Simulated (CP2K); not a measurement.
# PM6 run of Si3NH9 (trisilylamine)

Aim: the vertical singlet–triplet gap of Si3NH9 (trisilylamine) at PM6, from 2 runs. 

The results are computed with CP2K 2026.2.

3 further runs of the same task are left out: 3 set aside as unsound or not needed.

## Step 1: The molecule

Si3NH9 has 13 atoms, charge 0, and is taken as a singlet. As SMILES, `[SiH3]N([SiH3])[SiH3]`. The shape is that of a GFN2-xTB optimisation.

Bond lengths: Si1–N2 1.745 Å, N2–Si3 1.744 Å, N2–Si4 1.745 Å, Si1–H5 1.461 Å, Si1–H6 1.462 Å, Si1–H7 1.468 Å, Si3–H8 1.461 Å, Si3–H9 1.468 Å, Si3–H10 1.461 Å, Si4–H11 1.461 Å, Si4–H12 1.461 Å, Si4–H13 1.468 Å. Some angles: Si1–N2–Si3 119.2°, Si1–N2–Si4 119.2°, Si3–N2–Si4 119.6°, N2–Si1–H5 107.6°, N2–Si1–H6 107.5°, N2–Si1–H7 110.5°, N2–Si3–H8 107.6°, N2–Si3–H9 110.5°, N2–Si3–H10 107.6°, N2–Si4–H11 107.5°.

## Step 2: The energy at PM6

mol.inp

```
&GLOBAL
 PROJECT_NAME mol
 RUN_TYPE ENERGY
 PRINT_LEVEL MEDIUM
&END GLOBAL

&FORCE_EVAL
 METHOD Quickstep
 &DFT
  &QS
   METHOD PM6
   EPS_DEFAULT 1.0E-10
   &SE
    &COULOMB
     CUTOFF [angstrom] 50
     RC_RANGE [angstrom] 0
    &END COULOMB
    &EXCHANGE
     CUTOFF [angstrom] 50
     RC_RANGE [angstrom] 0
    &END EXCHANGE
   &END SE
  &END QS
  &POISSON
   PERIODIC NONE
   POISSON_SOLVER ANALYTIC
  &END POISSON
  &SCF
   SCF_GUESS ATOMIC
   EPS_SCF 1.0E-06
   MAX_SCF 150
   ADDED_MOS 4
   &DIAGONALIZATION
    ALGORITHM STANDARD
   &END DIAGONALIZATION
   &MIXING
    METHOD DIRECT_P_MIXING
    ALPHA 0.4
   &END MIXING
  &END SCF
  &PRINT
   &MOMENTS
    PERIODIC F
    REFERENCE COM
    MAX_MOMENT 1
   &END MOMENTS
   &MO ON
    ENERGIES T
    OCCUPATION_NUMBERS T
    NDIGITS 6
    &EACH
     QS_SCF 0
    &END EACH
    ADD_LAST NUMERIC
   &END MO
   &HIRSHFELD OFF
   &END HIRSHFELD
  &END PRINT
 &END DFT
 &SUBSYS
  &CELL
   ABC 15.9 17.1 16
   PERIODIC NONE
  &END CELL
  &COORD
   SCALED T
   Si   0.45021478   0.58638041   0.42716531
   N    0.47506132   0.50225000   0.48368219
   Si   0.53205755   0.51088860   0.57637781
   Si   0.46664748   0.41119561   0.43517406
   H    0.37778522   0.56812895   0.37441844
   H    0.42964686   0.64776813   0.48735594
   H    0.52175126   0.61052368   0.37525094
   H    0.51679528   0.44031316   0.62558156
   H    0.62221478   0.51891608   0.55861781
   H    0.50133176   0.58026871   0.62007594
   H    0.39094497   0.41252778   0.38341781
   H    0.45972673   0.35223187   0.50091031
   H    0.54083553   0.39571023   0.38316844
  &END COORD
 &END SUBSYS
&END FORCE_EVAL
```

Command:

```bash
$ OMP_NUM_THREADS=1 cp2k.psmp -i mol.inp -o mol.out
```

Log, shortened:

```text
CP2K| version string:                                       CP2K version 2026.2
[...]
 GLOBAL| Method name                                                        CP2K
[...]
 GLOBAL| Run type                                                         ENERGY
[...]
                             - Atoms:                                         13
[...]
                             - Spherical basis functions:                     40
[...]
 Number of electrons:                                                         26
[...]
     1 P_Mix/Diag. 0.40E+00    0.0     0.73649267       -12.7395234227 -1.27E+01
[...]
    16 DIIS/Diag.  0.23E-06    0.0     0.00000074       -19.2012118567 -6.85E-11
  *** SCF run converged in    16 steps ***
  Core-core repulsion energy [eV]:                           1386.38823479586790
  Core Hamiltonian energy [eV]:                              -781.92243878269562
  Two-electron integral energy [eV]:                        -2253.91468471148437
  Electronic energy [eV]:                                   -1908.87978113843769
  Total energy [eV]:                                         -522.49154634257002
  Atomic reference energy [eV]:                               520.79392446979409
  Heat of formation [kcal/mol]:                               -39.14809349932359
[...]
 SE_DIPOLE| Moment [Debye]         -0.33077604      -0.02851780       0.17875149
 SE_DIPOLE| Derivative [a.u.]       0.00000000       0.00000000       0.00000000
 ENERGY| Total FORCE_EVAL ( QS ) energy [hartree]            -19.201211856657601
[...]
```

It took 0.3 s on 1 thread of Arm Neoverse V2, shared host.

## Step 3: The triplet

job.inp

```
&FORCE_EVAL
 METHOD QUICKSTEP
 &DFT
  CHARGE 0
  MULTIPLICITY 3
  UNRESTRICTED_KOHN_SHAM T
  &QS
   METHOD PM6
   EPS_DEFAULT 1.0E-10
   &SE
    &COULOMB
     CUTOFF [angstrom] 50
     RC_RANGE [angstrom] 0
    &END
    &EXCHANGE
     CUTOFF [angstrom] 50
     RC_RANGE [angstrom] 0
    &END
   &END
  &END
  &POISSON
   PERIODIC NONE
   POISSON_SOLVER ANALYTIC
  &END
  &SCF
   SCF_GUESS ATOMIC
   EPS_SCF 1.0E-06
   MAX_SCF 150
   ADDED_MOS 2
   &DIAGONALIZATION
    ALGORITHM STANDARD
   &END
   &MIXING
    METHOD DIRECT_P_MIXING
    ALPHA 0.4
   &END
  &END
  &PRINT
   &MOMENTS
    PERIODIC F
    REFERENCE COM
    MAX_MOMENT 1
   &END
   &MO ON
    ENERGIES T
    OCCUPATION_NUMBERS T
    NDIGITS 6
    &EACH
     QS_SCF 0
    &END
    ADD_LAST NUMERIC
   &END
   &HIRSHFELD OFF
   &END
  &END
 &END
 &SUBSYS
  &CELL
   ABC [angstrom] 15.9 17.1 16
   PERIODIC NONE
  &END
  &COORD
   SCALED T
   Si   0.45021478   0.58638041   0.42716531
   N    0.47506132   0.50225000   0.48368219
   Si   0.53205755   0.51088860   0.57637781
   Si   0.46664748   0.41119561   0.43517406
   H    0.37778522   0.56812895   0.37441844
   H    0.42964686   0.64776813   0.48735594
   H    0.52175126   0.61052368   0.37525094
   H    0.51679528   0.44031316   0.62558156
   H    0.62221478   0.51891608   0.55861781
   H    0.50133176   0.58026871   0.62007594
   H    0.39094497   0.41252778   0.38341781
   H    0.45972673   0.35223187   0.50091031
   H    0.54083553   0.39571023   0.38316844
  &END
 &END
&END

&GLOBAL
 PROJECT_NAME job
 RUN_TYPE ENERGY
 PRINT_LEVEL MEDIUM
&END
```

Command:

```bash
$ OMP_NUM_THREADS=1 cp2k.psmp -i job.inp -o job.out
```

Log, shortened:

```text
CP2K| version string:                                       CP2K version 2026.2
[...]
 GLOBAL| Method name                                                        CP2K
[...]
 GLOBAL| Run type                                                         ENERGY
[...]
                             - Atoms:                                         13
[...]
                             - Spherical basis functions:                     40
[...]
 Number of electrons:                                                         14
[...]
     1 P_Mix/Diag. 0.40E+00    0.0     0.40036948       -12.7395234227 -1.27E+01
[...]
    83 DIIS/Diag.  0.26E-06    0.0     0.00000091       -18.9667466943 -3.18E-11
  *** SCF run converged in    83 steps ***
  Core-core repulsion energy [eV]:                           1386.38823479586790
  Core Hamiltonian energy [eV]:                              -783.81789128701348
  Two-electron integral energy [eV]:                        -2237.36353663664113
  Electronic energy [eV]:                                   -1902.49965960533382
  Total energy [eV]:                                         -516.11142480946614
  Atomic reference energy [eV]:                               520.79392446979409
  Heat of formation [kcal/mol]:                               107.98101594515859
[...]
 SE_DIPOLE| Moment [Debye]          1.14409620       0.16527681      -0.66050022
 SE_DIPOLE| Derivative [a.u.]       0.00000000       0.00000000       0.00000000
 ENERGY| Total FORCE_EVAL ( QS ) energy [hartree]            -18.966746694329348
[...]
```

Run time: 0.53 s. Hardware: 1 thread of Arm Neoverse V2, shared host.

## Step 4: What came out

Level: PM6.

| quantity | value |
| --- | --- |
| singlet: total energy | -19.20121 Eh |
| singlet: dipole moment | 0.38 D |
| singlet: HOMO energy | -10.28 eV |
| singlet: LUMO energy | 0.02 eV |
| singlet: HOMO–LUMO gap | 10.30 eV |
| singlet: heat of formation | -39.1 kcal/mol |
| triplet: total energy | -18.96675 Eh |
| triplet: dipole moment | 1.33 D |
| triplet: HOMO energy (highest over α and β) | -4.26 eV |
| triplet: heat of formation | 108.0 kcal/mol |
| vertical energy of the triplet above the singlet | 6.380 eV |

**Reading.** At this shape the triplet lies 6.38 eV (616 kJ/mol) above the singlet.
